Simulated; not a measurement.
# FeSi (Pm-3m): from the listed cell to zero pressure, part 2 of 2

Where does the pressure of FeSi (Pm-3m) vanish?

DFT PBE, scalar-relativistic, plane waves, PAW. The steps go on from the part before.

## 4. Next volume, run 3

Input file input.yaml:

```yaml
crystal:
  lattice:
    - [2.7588042432, 0.0, 0.0]
    - [0.0, 2.7588042432, 0.0]
    - [0.0, 0.0, 2.7588042432]
  atoms:
    - { symbol: Fe, position: [0.5, 0.5, 0.5], spin: 0.05 }
    - { symbol: Si, position: [0.0, 0.0, 0.0] }
basis:
  ecutwfc: 420
  ecutrho_ratio: 4
kpoints:
  mp_grid: { grid: [16, 16, 16] }
hamiltonian:
  xc: pbe
scf:
  occupations: { method: gaussian, width: 0.05 }
output:
  forces: true
  stress: true
  eigenvalues: true
  populations: true
magnetization:
  spin_polarized: true
```

Started as:

```console
dft run input.yaml --threads 2 --pin off --max-ram 5120MiB --backend cpu --events-out ev --progress --plain --runs-dir out
```

The log of the run:

```text
Warning: RAYON_NUM_THREADS=2 ignored (pool sized by the plan → 2); use --threads N
Engine: dft, aarch64-unknown-linux-gnu
Pseudopotentials: kind: paw
Pseudopotential: Fe, paw, valence charge 16, recommended cutoff 420 eV (normal), Fe.paw
Pseudopotential: Si, paw, valence charge 4, recommended cutoff 420 eV (normal), Si.paw
Functional definition: PBE
  parameter kappa = 0.804
  parameter beta = 0.06672455060314922
  exchange = pbe_x(kappa = kappa, mu = beta*pi^2/3)
  correlation = pbe_c(beta = beta)
Crystal: 2 atoms, lattice volume = 20.997 Å³
Basis set: ecut = 420 eV, 437 PW (Γ), exchange–correlation on 40×40×40 points (8 copies of the dense FFT grid, shifted against one another)
Bands: 15, of which v1, the nominal top of the filled ones, is band 10 counted from 1 (9 counted from 0)
Symmetry: 48 space group operations
Space group: Pm-3m (ITA 221), of the structure as read, at distance tolerance 2.8e-5 Å
Magnetic group: BNS 221.92 (UNI 1594), of the structure as read, at distance tolerance 2.8e-5 Å
k-points: 165 of 4096
Non-local potential: Fe, projectors of the file, l = 0: 3, l = 1: 2, l = 2: 3, l = 3: 1
Non-local potential: Si, projectors of the file, l = 0: 2, l = 1: 2, l = 2: 2
PAW form: soft (Blöchl's): semilocal exchange-correlation on the pseudo side does not see the compensation charge
PAW one-centre angular grid: Fe, 590 points (default); XC on 64 Gauss nodes
PAW one-centre angular grid: Si, 110 points (default); XC on 64 Gauss nodes
Initial density: superposition of atomic densities (chi_scale 0.1, normalization cell)
Starting moments: Σ|m| = 0.05 μB on 1 of 2 sites
Initial wavefunctions: pseudopotential atomic-orbital guess
Functional: x = pbe(κ = 0.804, μ = 0.2195149727645171), c = pbe(β = 0.06672455060314922)
SCF iter   1: F=—  HF=-5116.617045 eV  |F-HF|=—  |Δ(HF+E_count)|=         —  Δρ=7.46e-2 (↑7.46e-2 ↓6.82e-2)  dr2=2.63e0  dr2_m=2.63e-3  M=0.002 μB ∫|m|=0.006 μB  β_m=0.30  ethr=3.10e-3  ⟨swp⟩=4.2  Hψ=23520  notcnv=0
Mixer restart at iter 1: flushing history
preconditioner: auto → none  [metal: Δε(μ)=0.004 eV  Ē_g=9.433 eV  σ=0.050 eV  W_gap=0.04  n_scr=6 (ndim 8)  ℏωp=28.1 eV  f_vac=0.000  D(μ)=0.53/eV (n_scr^D=0)  sad-step TF]
SCF iter   2: F=—  HF=-5115.588748 eV  |F-HF|=—  |Δ(HF+E_count)|=    1.03e0  Δρ=2.27e-2 (↑2.27e-2 ↓2.17e-2)  dr2=1.97e-1  dr2_m=1.56e-3  M=0.000 μB ∫|m|=0.003 μB  β_m=0.32  ethr=3.10e-3  ⟨swp⟩=2.7  Hψ=11318  notcnv=0  defer=320
SCF iter   3: F=—  HF=-5116.178199 eV  |F-HF|=—  |Δ(HF+E_count)|=   5.89e-1  Δρ=1.64e-2 (↑1.48e-2 ↓1.64e-2)  dr2=1.42e-1  dr2_m=7.56e-4  M=0.000 μB ∫|m|=0.002 μB  β_m=0.63  ethr=9.83e-4  ⟨swp⟩=2.0  Hψ=6736  notcnv=0  defer=328
SCF iter   4: F=—  HF=-5117.182013 eV  |F-HF|=—  |Δ(HF+E_count)|=    1.00e0  Δρ=9.32e-3 (↑8.62e-3 ↓9.32e-3)  dr2=6.97e-2  dr2_m=2.64e-5  M=0.000 μB ∫|m|=0.001 μB  β_m=0.82  ethr=7.11e-4  ⟨swp⟩=3.1  Hψ=9638  notcnv=0  defer=324
SCF iter   5: F=—  HF=-5117.264677 eV  |F-HF|=—  |Δ(HF+E_count)|=   8.27e-2  Δρ=1.09e-3 (↑1.09e-3 ↓9.44e-4)  dr2=5.74e-4  dr2_m=1.10e-6  M=0.000 μB ∫|m|=0.000 μB  β_m=0.91  ethr=3.49e-4  ⟨swp⟩=2.8  Hψ=10311  notcnv=0  defer=270
SCF iter   6: F=—  HF=-5117.264684 eV  |F-HF|=—  |Δ(HF+E_count)|=   6.62e-6  Δρ=2.39e-4 (↑2.39e-4 ↓2.15e-4)  dr2=1.49e-5  dr2_m=7.91e-8  M=0.000 μB ∫|m|=0.000 μB  β_m=0.95  ethr=2.87e-6  ⟨swp⟩=1.5  Hψ=5457  notcnv=0  defer=270
SCF iter   7: F=—  HF=-5117.264739 eV  |F-HF|=—  |Δ(HF+E_count)|=   5.54e-5  Δρ=1.11e-4 (↑1.11e-4 ↓1.07e-4)  dr2=1.12e-5  dr2_m=1.24e-9  M=0.000 μB ∫|m|=0.000 μB  β_m=0.91  ethr=7.46e-8  ⟨swp⟩=2.0  Hψ=6933  notcnv=0  defer=270
SCF iter   8: F=—  HF=-5117.264741 eV  |F-HF|=—  |Δ(HF+E_count)|=   1.31e-6  Δρ=6.38e-5 (↑5.90e-5 ↓6.38e-5)  dr2=2.81e-6  dr2_m=1.11e-9  M=0.000 μB ∫|m|=0.000 μB  β_m=0.85  ethr=5.59e-8  ⟨swp⟩=2.0  Hψ=6866  notcnv=0  defer=270
SCF iter   9: F=—  HF=-5117.264741 eV  |F-HF|=—  |Δ(HF+E_count)|=   2.39e-7  Δρ=1.41e-5 (↑1.20e-5 ↓1.41e-5)  dr2=1.32e-7  dr2_m=2.17e-10  M=0.000 μB ∫|m|=0.000 μB  β_m=0.93  ethr=1.40e-8  ⟨swp⟩=2.1  Hψ=5766  notcnv=0  defer=270
SCF iter  10: F=—  HF=-5117.264741 eV  |F-HF|=—  |Δ(HF+E_count)|=   2.35e-8  Δρ=1.49e-6 (↑8.27e-7 ↓1.49e-6)  dr2=1.06e-9  dr2_m=2.23e-11  M=0.000 μB ∫|m|=0.000 μB  β_m=0.96  ethr=6.62e-10  ⟨swp⟩=2.2  Hψ=6383  notcnv=0  defer=270
SCF iter  11: F=-5117.264741 eV  HF=-5117.264741 eV  |F-HF|=3.71e-10  |Δ(HF+E_count)|=  6.98e-10  Δρ=7.86e-7 (↑7.86e-7 ↓6.69e-7)  dr2=4.04e-10  dr2_m=6.83e-13  M=0.000 μB ∫|m|=0.000 μB  ethr=5.31e-12  ⟨swp⟩=5.2  Hψ=18466  notcnv=0
SCF 1 converged in 11 iterations: F = -5117.264741 eV  dr2 = 4.04e-10
WARN: the starting moments were not kept: the SCF closed with an absolute magnetisation of 1.0e-6 μB, where they sum to 0.05 μB in size (1 site). That is at most 0.1 of that sum. Measured as dr2_m measures the in/out step, that magnetisation stands 9.7e-13 eV from none, at or under the dr2_threshold of 1.0e-7 eV: it is no larger than a step whose dr2_m would equal this threshold. The system may hold no moment; this SCF shows only that its start led to no more than that. To try another start: raise the starting moments (crystal.atoms[].spin, magnetization.per_species, magnetization.initial_magnetization, or on a non-collinear deck that types none of these the spinor_matrix: blocks that start its atoms; where the total moment is fixed, keep their sum and leave initial_magnetization as it is; typed ones take the place of any that the run laid by itself, positive ones on a crystal's lanthanoids without a Hubbard term where scf.initial_density.shell_occupations: [] is typed) or, if the notice of its spin-set hold's release reads "site moments contracting" or "site moments show no strong build", lengthen the hold (scf.mixing.spin_hold: { on: { confirm: 4 } }). Each may lead to a state that holds a moment. A second SCF, from the converged charge density, with the starting moments and any scf.initial_density.shell_occupations laid on it anew, would have followed, and was not run: the deck does not ask for one (magnetization.retry_lost_moments is false, the default). To let it run, set magnetization.retry_lost_moments: true and run the deck again, where that key's refused combinations let it; where memory then withholds it, that run's warning says so.
SCF converged after 11 iterations
Magnetization: 0.0000 μB (10.0000 up, 10.0000 down)
Absolute magnetization: 0.0000 μB (∫|ρ↑−ρ↓|, with the PAW one-centre terms)
Spin contamination: 0.0000 ħ² per cell (⟨S²⟩ above its minimum at these occupations)
Per-site moments (μB) at R_I (Å): [(6.32092617623357e-7, 0.985542755455295), (-1.28051960986508e-7, 0.985542755455295)]
Free energy (F): -5117.264741 eV
Harris-Foulkes:  -5117.264741 eV  (|F-HF|=3.71e-10)
Internal energy: -5117.264235 eV  (E = F + TS)
E sigma→0 (E₀):  -5117.264488 eV
Entropy (-TS):   -0.000506 eV (-0.253 meV/atom)
Fermi energy:    18.336274 eV
--- Per-component energies (eV) ---
  E_band       = -179.182481
  E_kinetic    = 405.491364
  E_local      = -2527.922861  (includes V_loc(G=0)·N_el)
  E_nonlocal   = 237.427997
  E_hartree    = 1104.887154
  E_xc         = -177.913348
  E_vxc        = -205.176816  (∫ρ·V_xc dr)
  E_paw        = -1877.278283  (= ΣΔE_a)
  E_vpaw       = -298.778519  (= ΣTr[D̂ρ^β])
  E_aug_tail   = 0.000714  (compensation charges beyond the density's cutoff)
  E_ewald      = -2281.956972
  E_smearing   = -0.000506  (= −TS)
  E_closure    = 0.000000  (closes the sum)
  Σ components = -5117.264741   (vs F -5117.264741, Δ=0.00e0)
--- Forces (eV/Å), atoms counted from 1 ---
  atom   1  Fe     0.00000000     0.00000000    -0.00000000
  atom   2  Si    -0.00000000    -0.00000000     0.00000000
  max |Σ_I F_I| component: 6.25e-30 eV/Å
--- Stress (GPa, compression-positive) ---
        0.029072      -0.000000       0.000000
        0.000000       0.029072       0.000000
        0.000000       0.000000       0.029072
  P = ⅓ Tr σ = 0.0291 GPa (0.291 kbar)
--- Band table (eV; the first three rows and the last of 330) ---
  k-point 0 ↑: bands = ["-68.8388", "-34.9032", "-34.9032", "-34.9032", "4.0145", "14.4952", "14.4952", "17.4711", "17.4711", "17.4711", "21.5625", "21.5625", "21.5625", "26.3805", "26.3805"]
  k-point 1 ↑: bands = ["-68.8385", "-34.9071", "-34.9028", "-34.9028", "4.0924", "14.4490", "14.5260", "17.3807", "17.3807", "17.4782", "21.1109", "21.7161", "21.7161", "26.3335", "26.8269"]
  k-point 2 ↑: bands = ["-68.8375", "-34.9183", "-34.9019", "-34.9019", "4.3245", "14.2735", "14.6152", "17.1484", "17.1484", "17.4984", "20.1920", "22.1390", "22.1390", "26.1948", "27.7068"]
  k-point 164 ↓: bands = ["-68.8133", "-34.9821", "-34.9821", "-34.9821", "12.2794", "12.2794", "12.2794", "16.8081", "18.4100", "18.4100", "19.9376", "19.9376", "19.9376", "22.7316", "22.7316"]
--- Löwdin populations: 2 sites ---
  site symbol       q [e]    m [muB]
     0     Fe     15.8313     0.0000
     1     Si      3.8883    -0.0000
  spilling = 0.014020 (of n_electrons = 20.000000)
```

Run time: 5.5 s. Hardware: 2 threads of Arm Neoverse V1, shared host; peak memory 0.39 GiB.

Read off: volume 10.499 Å³/atom, pressure 0.03 GPa, no gap, no moment left.

## 5. The runs together

```tsv
run	functional	volume (Å³/atom)	pressure (GPa)	energy from the first of its functional (meV/atom)	k mesh
1	PBE	9.421	32.65	0.0	16×16×16
2	PBE	10.552	-1.17	-100.1	16×16×16
3	PBE	10.499	0.03	-100.3	16×16×16
```

## 6. What came out

What follows sums up all 2 parts. Changes of volume or cell count from the first structure of part 1.

| quantity | value |
| --- | --- |
| volume | 10.499 Å³/atom |
| pressure | 0.03 GPa |
| conventional cell | a = 2.759 Å, b = 2.759 Å, c = 2.759 Å, α = 90.00°, β = 90.00°, γ = 90.00° |
| gap on the mesh | none (metal) |

**Reading.** The volume went from 9.42 to 10.50 Å³/atom (+11.4 %), where 0.03 GPa is left. A run loses the moments it was seeded with; other starts can end magnetic.
